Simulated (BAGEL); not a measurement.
# CH3BF2S (methylthiodifluoroborane): HF/def2-SVP (density fitting with qzvpp-jkfit)

Aim: the energy change on altering one bond length of CH3BF2S (methylthiodifluoroborane) at HF/def2-SVP (density fitting with qzvpp-jkfit), from 2 runs. 

The calculation is run with BAGEL 1.2.2.

1 further run of the same task is left out (set aside as unsound or not needed). Runs told in other sessions of the task aren't counted.

### Step 1. The system as given

CH3BF2S: 8 atoms, total charge 0, spin state singlet. SMILES: `CSB(F)F`. The shape is that of a PBE0-D4/def2-TZVP optimisation.

Bond lengths: C1–S2 1.812 Å, S2–B3 1.791 Å, B3–F4 1.320 Å, B3–F5 1.323 Å, C1–H6 1.088 Å, C1–H7 1.089 Å, C1–H8 1.088 Å. Angles: C1–S2–B3 101.2°, S2–B3–F4 119.6°, S2–B3–F5 122.5°, F4–B3–F5 117.9°, S2–C1–H6 110.8°, S2–C1–H7 106.5°, S2–C1–H8 110.8°, H6–C1–H7 109.3°, H6–C1–H8 110.0°, H7–C1–H8 109.3°.

### Step 2. A single-point energy at HF/def2-SVP (density fitting with qzvpp-jkfit)

Contents of job.json:

```json
{ "bagel": [

{
  "title": "molecule",
  "basis": "svp",
  "df_basis": "qzvpp-jkfit",
  "angstrom": true,
  "geometry": [
    { "atom": "C", "xyz": [   -0.803300,    0.136900,    0.921900 ] },
    { "atom": "S", "xyz": [    0.719300,   -0.779600,    0.569900 ] },
    { "atom": "B", "xyz": [    1.068100,   -0.245300,   -1.103500 ] },
    { "atom": "F", "xyz": [    2.133800,   -0.711800,   -1.727700 ] },
    { "atom": "F", "xyz": [    0.295400,    0.609600,   -1.753200 ] },
    { "atom": "H", "xyz": [   -0.637500,    1.209000,    0.840300 ] },
    { "atom": "H", "xyz": [   -1.080700,   -0.107300,    1.946100 ] },
    { "atom": "H", "xyz": [   -1.603000,   -0.168600,    0.250500 ] }
  ]
},
{
  "title": "hf",
  "charge": 0
},
{
  "title": "print",
  "file": "orbitals.molden",
  "orbitals": true
}

]}
```

The run is started by

```sh
$ BAGEL_NUM_THREADS=1 BAGEL job.json > job.out
```

The program printed:

```text
* using 1 threads per process

  ===============================================================
  ===============================================================

  *** Geometry ***

  { "atom" : "C", "xyz" : [     -1.518017,      0.258704,      1.742139 ] },
  { "atom" : "S", "xyz" : [      1.359280,     -1.473230,      1.076955 ] },
  { "atom" : "B", "xyz" : [      2.018416,     -0.463550,     -2.085313 ] },
  { "atom" : "F", "xyz" : [      4.032298,     -1.345107,     -3.264880 ] },
  { "atom" : "F", "xyz" : [      0.558225,      1.151977,     -3.313068 ] },
  { "atom" : "H", "xyz" : [     -1.204700,      2.284679,      1.587937 ] },
  { "atom" : "H", "xyz" : [     -2.042227,     -0.202768,      3.677596 ] },
  { "atom" : "H", "xyz" : [     -3.029231,     -0.318608,      0.473376 ] },

  Number of auxiliary basis functions:      486

  Since a DF basis is specified, we compute 2- and 3-index integrals:
    o Being stored without compression. Storage requirement is 0.031 GB

  Number of basis functions:       89
  Number of electrons      :       48

    * METHOD: MOLECULE                             0.19

  *** RHF ***

  === Nuclear Repulsion ===
   215.6601556498

      * DIIS with orbital gradients will be used.

  === RHF iteration (svp) ===
      0       -660.32538980          0.01779760           0.06
      1       -660.46669990          0.01077758           0.06
      2       -660.52687869          0.00123365           0.06
      3       -660.52817613          0.00023304           0.06
      4       -660.52821411          0.00006188           0.06
      5       -660.52821793          0.00001741           0.06
      6       -660.52821826          0.00000535           0.06
      7       -660.52821829          0.00000143           0.06
      8       -660.52821829          0.00000050           0.06
      9       -660.52821829          0.00000020           0.06
     10       -660.52821829          0.00000006           0.06
     11       -660.52821829          0.00000002           0.06
     12       -660.52821829          0.00000001           0.06
    * SCF iteration converged.

    * Permanent dipole moment:
           (    0.676924,    -0.254121,    -0.485522) a.u.

    * METHOD: HF                                   0.93

    * METHOD: PRINT                                0.01

  ===============================================================
```

Wall time 1.3 s (1 thread of Arm Neoverse V2, shared host).

### Step 3. The distorted shape, same level

Contents of calc.json:

```json
{ "bagel": [

{
  "title": "molecule",
  "basis": "svp",
  "df_basis": "qzvpp-jkfit",
  "angstrom": true,
  "geometry": [
    { "atom": "C", "xyz": [      -2.082164,       0.696711,       1.670954 ] },
    { "atom": "S", "xyz": [      -0.559564,      -0.219789,       1.318954 ] },
    { "atom": "B", "xyz": [      -0.210764,       0.314511,      -0.354446 ] },
    { "atom": "F", "xyz": [       2.133800,      -0.711800,      -1.727700 ] },
    { "atom": "F", "xyz": [      -0.983464,       1.169411,      -1.004146 ] },
    { "atom": "H", "xyz": [      -1.916364,       1.768811,       1.589354 ] },
    { "atom": "H", "xyz": [      -2.359564,       0.452511,       2.695154 ] },
    { "atom": "H", "xyz": [      -2.881864,       0.391211,       0.999554 ] }
  ]
},

{ "title": "hf" },

{ "title": "print", "file": "orbitals.molden", "orbitals": true }

]}
```

The run is started by

```sh
$ BAGEL_NUM_THREADS=1 BAGEL calc.json > calc.out
```

The program printed:

```text
* using 1 threads per process

  ===============================================================
  ===============================================================

  *** Geometry ***

  { "atom" : "C", "xyz" : [     -3.934720,      1.316593,      3.157645 ] },
  { "atom" : "S", "xyz" : [     -1.057423,     -0.415341,      2.492462 ] },
  { "atom" : "B", "xyz" : [     -0.398286,      0.594340,     -0.669806 ] },
  { "atom" : "F", "xyz" : [      4.032298,     -1.345107,     -3.264880 ] },
  { "atom" : "F", "xyz" : [     -1.858478,      2.209867,     -1.897561 ] },
  { "atom" : "H", "xyz" : [     -3.621403,      3.342568,      3.003444 ] },
  { "atom" : "H", "xyz" : [     -4.458930,      0.855122,      5.093103 ] },
  { "atom" : "H", "xyz" : [     -5.445934,      0.739282,      1.888883 ] },

  Number of auxiliary basis functions:      486

  Since a DF basis is specified, we compute 2- and 3-index integrals:
    o Being stored without compression. Storage requirement is 0.031 GB

  Number of basis functions:       89
  Number of electrons      :       48

    * METHOD: MOLECULE                             0.19

  *** RHF ***

  === Nuclear Repulsion ===
   186.0253439584

      * DIIS with orbital gradients will be used.

  === RHF iteration (svp) ===
      0       -659.88245701          0.02033321           0.06
      1       -659.48771883          0.03045365           0.06
      2       -660.20963641          0.00521081           0.06
      3       -660.23149623          0.00172454           0.06
      4       -660.23401866          0.00039016           0.06
      5       -660.23432257          0.00017843           0.06
      6       -660.23437937          0.00007327           0.06
      7       -660.23439426          0.00002799           0.06
      8       -660.23439632          0.00001012           0.06
      9       -660.23439651          0.00000694           0.06
     10       -660.23439671          0.00000402           0.06
     11       -660.23439681          0.00000204           0.06
     12       -660.23439684          0.00000082           0.06
     13       -660.23439684          0.00000036           0.06
     14       -660.23439684          0.00000013           0.06
     15       -660.23439684          0.00000005           0.06
     16       -660.23439684          0.00000003           0.06
     17       -660.23439684          0.00000002           0.06
     18       -660.23439684          0.00000001           0.06
    * SCF iteration converged.

    * Permanent dipole moment:
           (    3.372927,    -1.285812,    -2.382405) a.u.

    * METHOD: HF                                   1.27

    * METHOD: PRINT                                0.01

  ===============================================================
```

Wall time 1.6 s (1 thread of Arm Neoverse V2, shared host).

### Step 4. What came out

At HF/def2-SVP (density fitting with qzvpp-jkfit):

```
                                                         quantity          value
                                        first shape: total energy  -660.52822 Eh
                                       first shape: dipole moment         2.21 D
                                         first shape: HOMO energy      -10.54 eV
                                         first shape: LUMO energy        4.24 eV
                                       first shape: HOMO–LUMO gap       14.79 eV
                                    distorted shape: total energy  -660.23440 Eh
                                   distorted shape: dipole moment        10.99 D
                                     distorted shape: HOMO energy      -10.02 eV
                                     distorted shape: LUMO energy       -1.10 eV
                                   distorted shape: HOMO–LUMO gap        8.92 eV
energy change with the B3–F4 bond stretched from 1.320 to 2.905 Å       7.995 eV
```

**Reading.** With the B3–F4 bond stretched from 1.320 to 2.905 Å the energy rises by 8.00 eV (184 kcal/mol). The first shape isn't relaxed at this level, so the change isn't measured from a minimum. A restricted reference can't describe the breaking bond well at this length.
